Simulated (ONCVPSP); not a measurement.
# An ONCV potential for Er, from input to tests

Do these settings give a usable potential? It is generated, then checked for transferability, scattering, ghosts and hardness.

Method: ONCVPSP 4.0.1, PBE, scalar-relativistic.

## 1. The design

The settings as typed:

```
element                 : erbium (Er, Z = 68)
type                    : optimised norm-conserving Vanderbilt (ONCV)
frozen core             : [Kr] 4d10
valence charge          : 22
reference configuration : 4f12 5s2 5p6 6s1.75 (charge +0.25)
partial waves           : 5s+6s: rc 2.35 bohr, ncon 5, nbas 10, qcut 5.2 1/bohr, 2 projectors; 5p: rc 1.55 bohr, ncon 4, nbas 8, qcut 5.7 1/bohr, 2 projectors, debl 3.2 Ha; d scattering state at 0.1 Ha: rc 2.20 bohr, ncon 5, nbas 9, qcut 4.5 1/bohr, 2 projectors, debl 2.8 Ha; 4f: rc 0.65 bohr, ncon 4, nbas 8, qcut 15.2 1/bohr, 2 projectors, debl 0.6 Ha
local potential         : polynomial inside 0.55 bohr (lpopt 5, dvloc0 2 Ha)
core correction         : not asked for
```

An earlier all-electron run gives the scale for the radii.

All-electron outer shells of the reference configuration (PBE, scalar-relativistic, ld1.x):

```csv
shell,level (eV),outermost node (bohr),outermost maximum (bohr)
5s,-53.40,0.60,1.11
5p,-27.92,0.65,1.28
6s,-5.07,1.52,3.30
4f,-4.66,–,0.51
5d,-2.23,0.73,2.08
6p,-2.14,1.86,4.51
```

## 2. Generating the potential

File Er.dat:

```
# ATOM AND REFERENCE CONFIGURATION
# atsym  z   nc   nv     iexc    psfile
  Er 68.00    9    4        4      upf
#
#   n    l    f
    1    0    2.00
    2    0    2.00
    2    1    6.00
    3    0    2.00
    3    1    6.00
    3    2   10.00
    4    0    2.00
    4    1    6.00
    4    2   10.00
    4    3   12.00
    5    0    2.00
    5    1    6.00
    6    0    1.75
#
# PSEUDOPOTENTIAL AND OPTIMIZATION
# lmax
    3
#
#   l,   rc,      ep,       ncon, nbas, qcut
    0    2.35    0.00    5   10    5.20
    1    1.55    0.00    4    8    5.70
    2    2.20    0.10    5    9    4.50
    3    0.65    0.00    4    8   15.20
#
# LOCAL POTENTIAL
# lloc, lpopt,  rc(5),   dvloc0
    4    5    0.55    2.00
#
# VANDERBILT-KLEINMAN-BYLANDER PROJECTORs
# l, nproj, debl
    0    2    2.70
    1    2    3.20
    2    2    2.80
    3    2    0.60
#
# MODEL CORE CHARGE
# icmod, fcfact, rcfact
    0    0.00    0.00
#
# LOG DERIVATIVE ANALYSIS
# epsh1, epsh2, depsh
   -3.00    5.00    0.02
#
# OUTPUT GRID
# rlmax, drl
    6.00    0.01
#
# TEST CONFIGURATIONS
# ncnf
    4
# nvcnf
#   n    l    f
    4
    4    3   12.00
    5    0    2.00
    5    1    6.00
    6    0    2.00
#
    4
    4    3   12.00
    5    0    2.00
    5    1    6.00
    6    0    1.00
#
    4
    4    3   12.00
    5    0    2.00
    5    1    6.00
    6    0    0.00
#
    5
    4    3   11.00
    5    0    2.00
    5    1    6.00
    6    0    1.00
    5    2    1.00
#
```

Started as:

```console
oncvpsp.x < Er.dat > Er.out
```

What the program wrote to Er.out (without the consistency checks and plot data):

```text
ONCVPSP  (Optimized Norm-Conservinng Vanderbilt PSeudopotential)
scalar-relativistic version 4.0.1

#   n    l    f        energy (Ha)
    1    0    2.00    -2.1086260E+03
    2    0    2.00    -3.5428373E+02
    2    1    6.00    -3.1332684E+02
    3    0    2.00    -7.9424290E+01
    3    1    6.00    -6.6967898E+01
    3    2   10.00    -5.1388166E+01
    4    0    2.00    -1.5711226E+01
    4    1    6.00    -1.1615620E+01
    4    2   10.00    -6.1323706E+00
    4    3   12.00    -1.7126680E-01
    5    0    2.00    -1.9624407E+00
    5    1    6.00    -1.0261258E+00
    6    0    1.75    -1.8628173E-01

Reference configufation results
  iterations    33
  all-electron total energy (Ha)   -1.30863285D+04

Begin loop to  construct optimized pseudo wave functions
and semi-local pseudopoentials for all angular momenta

Calculating optimized projector #   1

 for l=   0

    Fraction of norm inside rc  0.983051
    Optimizing pswf for qcut=   5.20 a_B^-1,  ecut=  13.51 Ha
    Residual kinetic energy error=  1.06D-05 Ha

    Energy error per electron        Cutoff
         Ha          eV             Ha
         0.01000     0.27211        3.73
         0.00100     0.02721        8.91
         0.00010     0.00272       11.31
         0.00001     0.00027       14.72

Calculating optimized projector #   2

 for l=   0

    Fraction of norm inside rc  0.099389
    Optimizing pswf for qcut=   5.20 a_B^-1,  ecut=  13.51 Ha
    Residual kinetic energy error=  1.16D-05 Ha

    Energy error per electron        Cutoff
         Ha          eV             Ha
         0.01000     0.27211        2.71
         0.00100     0.02721        8.17
         0.00010     0.00272       11.16
         0.00001     0.00027       14.47

   Wellstate for l =  1  n =  7
     eigenvalue =   2.1739
     asymptotic potential =   2.6739
     half-point radius =  3.3230

Calculating optimized projector #   1

 for l=   1

    Fraction of norm inside rc  0.599149
    Optimizing pswf for qcut=   5.70 a_B^-1,  ecut=  16.26 Ha
    Residual kinetic energy error=  1.70D-03 Ha

    Energy error per electron        Cutoff
         Ha          eV             Ha
         0.01000     0.27211       10.49
         0.00100     0.02721       22.32
         0.00010     0.00272       78.16
         0.00001     0.00027       91.13

Calculating optimized projector #   2

 for l=   1

    Fraction of norm inside rc  0.072392
    Optimizing pswf for qcut=   5.70 a_B^-1,  ecut=  16.26 Ha
    Residual kinetic energy error=  2.27D-03 Ha

    Energy error per electron        Cutoff
         Ha          eV             Ha
         0.01000     0.27211       10.73
         0.00100     0.02721       19.04
         0.00010     0.00272       52.59
         0.00001     0.00027       92.24

WARNING wellstate: moderately localized bound state found for n= 5 l=  2
WARNING scattering state with energy  0.05000000
WARNING will be used for the first projector

   Wellstate for l =  2  n =  6
     eigenvalue =   0.0500
     asymptotic potential =   0.5500
     half-point radius = 18.9226

   Wellstate for l =  2  n =  7
     eigenvalue =   2.8500
     asymptotic potential =   3.3500
     half-point radius =  3.5433

Calculating optimized projector #   1

 for l=   2

    Fraction of norm inside rc  0.086347
    Optimizing pswf for qcut=   4.51 a_B^-1,  ecut=  10.15 Ha
    Residual kinetic energy error=  8.67D-05 Ha

    Energy error per electron        Cutoff
         Ha          eV             Ha
         0.01000     0.27211        4.77
         0.00100     0.02721        7.58
         0.00010     0.00272       10.00
         0.00001     0.00027       23.15

Calculating optimized projector #   2

 for l=   2

    Fraction of norm inside rc  0.182016
    Optimizing pswf for qcut=   4.51 a_B^-1,  ecut=  10.15 Ha
    Residual kinetic energy error=  4.03D-03 Ha

    Energy error per electron        Cutoff
         Ha          eV             Ha
         0.01000     0.27211        9.12
         0.00100     0.02721       12.44
         0.00010     0.00272       22.54
         0.00001     0.00027       48.82

   Wellstate for l =  3  n =  5
     eigenvalue =   0.4287
     asymptotic potential =   0.9287
     half-point radius =  6.4415

Calculating optimized projector #   1

 for l=   3

    Fraction of norm inside rc  0.450239
    Optimizing pswf for qcut=  15.20 a_B^-1,  ecut= 115.59 Ha
    Residual kinetic energy error=  3.68D-01 Ha

    Energy error per electron        Cutoff
         Ha          eV             Ha
         0.01000     0.27211      597.99
         0.00100     0.02721      683.33
         0.00010     0.00272     1087.72

Calculating optimized projector #   2

 for l=   3

    Fraction of norm inside rc  0.011324
    Optimizing pswf for qcut=  15.20 a_B^-1,  ecut= 115.59 Ha
    Residual kinetic energy error=  8.80D-03 Ha

    Energy error per electron        Cutoff
         Ha          eV             Ha
         0.01000     0.27211      113.39
         0.00100     0.02721      534.25
         0.00010     0.00272      818.52
         0.00001     0.00027     1031.48

Construct Vanderbilt / Kleinmman-Bylander projectors

B matrix Hermiticity error, ll=   0
   1   2    1.5404E-04

  Orthonormal projector coefficients  3.4340E+01  1.1041E+00

B matrix Hermiticity error, ll=   1
   1   2   -3.8939E-04

  Orthonormal projector coefficients  2.3850E+01  2.0287E+00

B matrix Hermiticity error, ll=   2
   1   2    8.4857E-05

  Orthonormal projector coefficients  1.3109E+01  9.6511E-01

B matrix Hermiticity error, ll=   3
   1   2    6.9431E-05

  Orthonormal projector coefficients -5.6128E+02 -2.9440E+01

Pseudoatom total energy -192.017179

Diagnostic tests using Vanderbilt-Kleinman-Bylander pseudopotentials
  1 or more projectors used as specified by nproj input data

   l    rcore       rmatch      e in        delta e   norm test  slope test

   0   2.3527850   2.4242206  -1.9624407   0.0000007   1.0001355   1.0001219
   0   2.3527850   2.4242206  -0.1862817   0.0000006   1.0000210   1.0000180

   1   1.5571182   1.6043956  -1.0261258  -0.0000086   1.0001072   1.0001295
   1   1.5571182   1.6043956   2.1738742   0.0000220   1.0004534   1.0004534

   2   2.2029490   2.2698353   0.0500000  -0.0000134   0.9998759   0.9998759
   2   2.2029490   2.2698353   2.8500000   0.0000603   1.0001447   1.0001447

   3   0.6501542   0.6698943  -0.1712668   0.0006311   1.0004907   1.0001211
   3   0.6501542   0.6698943   0.4287332   0.0002585   1.0008892   1.0008892

 Testing for bound ghosts
   n   l    E NL Schr. Eq   E Basis Diag.   E Cutoff

       0                      -33.501056     81.38  WARNING - GHOST(-)
   1   0       -1.962440       -1.962418     81.38
   2   0       -0.186281       -0.170596     81.38

       1                      -15.380405    124.61  WARNING - GHOST(-)
   2   1       -1.026134       -1.025434    124.61

   3   2       -0.081942       -0.066888     91.25

   4   3       -0.170636       -0.075888    917.45

 Testing for highly-localized positive-energy ghosts
       l    <radius>/rc     E Basis Diag.   E Cutoff

       0        0.509465        0.884809     81.38  WARNING - GHOST(+)

       2        0.189874        0.264836     91.25  WARNING - GHOST(+)

       3        0.637921        9.799184    917.45  WARNING - GHOST(+)

Test configuration 0

   n   l     f        eae           eps        diff
   1   0  2.0000-2108.62604881
   2   0  2.0000 -354.28372755
   2   1  6.0000 -313.32684359
   3   0  2.0000  -79.42428971
   3   1  6.0000  -66.96789794
   3   2 10.0000  -51.38816600
   4   0  2.0000  -15.71122598
   4   1  6.0000  -11.61561961
   4   2 10.0000   -6.13237064
   4   3 12.0000   -0.17126680   -0.17063572    6.31D-04
   5   0  2.0000   -1.96244067   -1.96243999    6.74D-07
   5   1  6.0000   -1.02612581   -1.02613443   -8.62D-06
   6   0  1.7500   -0.18628173   -0.18628111    6.20D-07

    Total energies and differences
      AE_ref= -1.30863285D+04  AE_tst= -1.30863285D+04  dif=  0.00D+00
      PS_ref= -1.92017179D+02  PS_tst= -1.92017179D+02  dif= -3.41D-13
      PSP excitation error=  3.41D-13

Test configuration 1

   n   l     f        eae           eps        diff
   1   0  2.0000-2108.56997619
   2   0  2.0000 -354.22780503
   2   1  6.0000 -313.27089243
   3   0  2.0000  -79.36861949
   3   1  6.0000  -66.91222212
   3   2 10.0000  -51.33246577
   4   0  2.0000  -15.65544984
   4   1  6.0000  -11.55980146
   4   2 10.0000   -6.07649350
   4   3 12.0000   -0.11525825   -0.11458272    6.76D-04
   5   0  2.0000   -1.90586348   -1.90596092   -9.74D-05
   5   1  6.0000   -0.96958197   -0.96960781   -2.58D-05
   6   0  2.0000   -0.14079523   -0.14079984   -4.61D-06

    Total energies and differences
      AE_ref= -1.30863285D+04  AE_tst= -1.30863697D+04  dif= -4.12D-02
      PS_ref= -1.92017179D+02  PS_tst= -1.92058047D+02  dif= -4.09D-02
      PSP excitation error= -3.15D-04

Test configuration 2

   n   l     f        eae           eps        diff
   1   0  2.0000-2108.81267531
   2   0  2.0000 -354.46951302
   2   1  6.0000 -313.51273759
   3   0  2.0000  -79.60899947
   3   1  6.0000  -67.15262835
   3   2 10.0000  -51.57299506
   4   0  2.0000  -15.89635261
   4   1  6.0000  -11.80091098
   4   2 10.0000   -6.31788778
   4   3 12.0000   -0.35717250   -0.35678251    3.90D-04
   5   0  2.0000   -2.15041542   -2.15004017    3.75D-04
   5   1  6.0000   -1.21359491   -1.21350426    9.07D-05
   6   0  1.0000   -0.33288333   -0.33284681    3.65D-05

    Total energies and differences
      AE_ref= -1.30863285D+04  AE_tst= -1.30861342D+04  dif=  1.94D-01
      PS_ref= -1.92017179D+02  PS_tst= -1.91823347D+02  dif=  1.94D-01
      PSP excitation error=  4.71D-04

Test configuration 3

   n   l     f        eae           eps        diff
   1   0  2.0000-2109.09845160
   2   0  2.0000 -354.75338343
   2   1  6.0000 -313.79680787
   3   0  2.0000  -79.89071923
   3   1  6.0000  -67.43438579
   3   2 10.0000  -51.85494456
   4   0  2.0000  -16.17887930
   4   1  6.0000  -12.08374539
   4   2 10.0000   -6.60113079
   4   3 12.0000   -0.64079225   -0.64109907   -3.07D-04
   5   0  2.0000   -2.43733298   -2.43631274    1.02D-03
   5   1  6.0000   -1.49837170   -1.49803650    3.35D-04

    Total energies and differences
      AE_ref= -1.30863285D+04  AE_tst= -1.30856947D+04  dif=  6.34D-01
      PS_ref= -1.92017179D+02  PS_tst= -1.91383934D+02  dif=  6.33D-01
      PSP excitation error=  5.66D-04

Test configuration 4

   n   l     f        eae           eps        diff
   1   0  2.0000-2109.05843752
   2   0  2.0000 -354.73296390
   2   1  6.0000 -313.77355014
   3   0  2.0000  -79.90064638
   3   1  6.0000  -67.44376986
   3   2 10.0000  -51.86134831
   4   0  2.0000  -16.17722241
   4   1  6.0000  -12.07653292
   4   2 10.0000   -6.58516354
   4   3 11.0000   -0.58961903   -0.58899619    6.23D-04
   5   0  2.0000   -2.30009068   -2.31377071   -1.37D-02
   5   1  6.0000   -1.33492906   -1.33213373    2.80D-03
   6   0  1.0000   -0.36013139   -0.36132791   -1.20D-03
   5   2  1.0000   -0.29837998   -0.29645093    1.93D-03

    Total energies and differences
      AE_ref= -1.30863285D+04  AE_tst= -1.30859337D+04  dif=  3.95D-01
      PS_ref= -1.92017179D+02  PS_tst= -1.91623420D+02  dif=  3.94D-01
      PSP excitation error=  1.05D-03
```

Wall time 7.1 s (1 thread of Intel Xeon 6975P-C, shared host).

The projector energies used in the d channel were 0.050, 2.850 Ha; the program set a typed value aside.

All-electron and pseudo partial waves u(r) = r·R(r), from the program's wave files:

| r (bohr) | 4f AE | 4f PS | 5p AE | 5p PS |
| --- | --- | --- | --- | --- |
| 0.118 | 0.1571 | 0.0232 | 0.1940 | 0.0156 |
| 0.235 | 0.6221 | 0.3217 | 0.1053 | 0.0603 |
| 0.353 | 0.9776 | 0.9044 | -0.3829 | 0.1319 |
| 0.470 | 1.1109 | 1.2892 | -0.4409 | 0.2286 |
| 0.588 | 1.0961 | 1.1069 | -0.1771 | 0.3490 |
| 0.705 | 1.0129 | 1.0124 | 0.1727 | 0.4803 |
| 0.822 | 0.9074 | 0.9070 | 0.4823 | 0.6094 |
| 0.940 | 0.8004 | 0.8001 | 0.7107 | 0.7278 |
| 1.058 | 0.7017 | 0.7015 | 0.8529 | 0.8280 |
| 1.175 | 0.6147 | 0.6145 | 0.9228 | 0.8994 |
| 1.292 | 0.5386 | 0.5385 | 0.9390 | 0.9297 |
| 1.410 | 0.4720 | 0.4720 | 0.9172 | 0.9160 |
| 1.528 | 0.4146 | 0.4145 | 0.8705 | 0.8704 |
| 1.645 | 0.3654 | 0.3654 | 0.8096 | 0.8095 |
| 1.763 | 0.3226 | 0.3226 | 0.7406 | 0.7405 |
| 1.880 | 0.2859 | 0.2860 | 0.6700 | 0.6699 |
| 1.998 | 0.2539 | 0.2540 | 0.5998 | 0.5998 |
| 2.115 | 0.2264 | 0.2264 | 0.5336 | 0.5335 |
| 2.232 | 0.2024 | 0.2025 | 0.4718 | 0.4717 |
| 2.350 | 0.1813 | 0.1814 | 0.4147 | 0.4147 |
| 2.468 | 0.1629 | 0.1630 | 0.3631 | 0.3630 |
| 2.585 | 0.1468 | 0.1469 | 0.3172 | 0.3171 |
| 2.702 | 0.1327 | 0.1328 | 0.2763 | 0.2763 |
| 2.820 | 0.1201 | 0.1202 | 0.2399 | 0.2399 |
| 2.938 | 0.1090 | 0.1091 | 0.2079 | 0.2079 |
| 3.055 | 0.0992 | 0.0994 | 0.1801 | 0.1801 |

## 3. Transferability, from the output's test configurations

4 tests are set aside: for configurations with 4f electrons this program's all-electron energy can differ from that of ld1.x by tens of meV, so the printed difference can't be read as the potential's error alone.

## 4. Logarithmic derivatives

Taken from the files of the generation run. The phase is arctan(r·R′/R) of the radial function R, unwrapped, with energies in Ha. A pole is an energy at which the radial function vanishes at the test radius. The pseudo phase is shifted by a multiple of π to meet the all-electron one at the reference energy. Levels narrower than the energy grid can be missing from the poles. The last column is the largest difference on the grid between −0.5 and +0.5 Ha.

```tsv
channel	radius (bohr)	reference (Ha)	poles AE	poles PS	window around the reference with phases within 0.05 rad (Ha)	largest difference near zero (rad)
s	2.38	-0.19	-1.87, 2.52	-1.87, 0.90, 2.64	below 0.8	0.006
p	1.58	-1.03	1.14	1.14	the whole range	0.000
d	2.23	0.05	0.97	0.26, 0.97	below 0.3	3.141
f	0.66	-0.17	none	none	the whole range	0.000
```

Phases (rad) along the scan:

| E (Ha) | d AE | d PS | p AE | p PS |
| --- | --- | --- | --- | --- |
| -2.98 | 1.333 | 1.333 | 0.879 | 0.879 |
| -2.54 | 1.305 | 1.305 | 0.620 | 0.619 |
| -2.10 | 1.265 | 1.265 | 0.132 | 0.131 |
| -1.66 | 1.203 | 1.203 | -0.521 | -0.521 |
| -1.22 | 1.089 | 1.089 | -0.974 | -0.974 |
| -0.78 | 0.814 | 0.813 | -1.215 | -1.215 |
| -0.34 | -0.123 | -0.123 | -1.353 | -1.353 |
| 0.10 | -1.125 | -1.125 | -1.442 | -1.442 |
| 0.54 | -1.433 | -4.574 | -1.505 | -1.505 |
| 0.98 | -1.574 | -4.715 | -1.555 | -1.555 |
| 1.42 | -1.678 | -4.819 | -1.597 | -1.597 |
| 1.86 | -1.795 | -4.936 | -1.635 | -1.635 |
| 2.30 | -2.001 | -5.142 | -1.673 | -1.673 |
| 2.74 | -2.636 | -5.777 | -1.712 | -1.712 |
| 3.18 | -3.911 | -7.052 | -1.757 | -1.757 |
| 3.62 | -4.348 | -7.489 | -1.811 | -1.812 |
| 4.06 | -4.500 | -7.641 | -1.883 | -1.885 |
| 4.50 | -4.577 | -7.719 | -1.989 | -1.994 |
| 4.94 | -4.627 | -7.769 | -2.162 | -2.177 |

## 5. Convergence and ghost test

Read off the output, the cutoffs (Ha) at which the residual kinetic energy of the hardest occupied pseudo-wave falls to 1 and 0.1 mHa per electron: 683 Ha and 1088 Ha.

The program's own ghost test: GHOST(-) flagged for s at -911.6 eV, p at -418.5 eV; GHOST(+) flagged for s at 24.1 eV, d at 7.2 eV, f at 266.6 eV.

Cutoff (Ha) at which the first wave of each channel reaches a given error (Ha per electron):

| error | s | p | d | f |
| --- | --- | --- | --- | --- |
| 1.0e-02 | 3.7 | 10.5 | 4.8 | 598.0 |
| 3.2e-03 | 7.1 | 14.4 | 6.2 | 642.0 |
| 1.0e-03 | 8.9 | 22.3 | 7.6 | 683.3 |
| 3.2e-04 | 10.3 | 54.9 | 8.8 | 844.4 |
| 1.0e-04 | 11.3 | 78.2 | 10.0 | 1087.7 |

## 6. Summary of results

| quantity | value |
| --- | --- |
| cutoffs for 1 and 0.1 mHa per electron, occupied waves | 683 Ha and 1088 Ha |
| bound ghosts | s at -911.61 eV, p at -418.52 eV |
| GHOST(+) flags | s at 24 eV, d at 7 eV, f at 267 eV |
| largest miss of a reference level | 17 meV (4f) |
| largest phase difference near zero energy, channels read | 3.141 rad |
| projector energies reset by the program | d: 0.050, 2.850 Ha |

In words: It has a bound ghost (s, p), a state that the atom doesn't have, and that rules the file out. By its cutoff, 683 Ha for the looser tolerance, it is very hard. At the looser tolerance the 4f wave is the slowest; 5p needs 22 Ha. Of the channels read, d scatters worst near zero energy, by up to 3.14 rad. A step near π is an extra or missing state, not a misfit of shape. The pseudo curves have poles with no partner nearby in the atom's: s at 0.90 Ha, d at 0.26 Ha. At positive energy that is a spurious or a displaced resonance. The program also flags highly localised states, GHOST(+) (s, d, f). All of this concerns the isolated atom, not yet a solid.
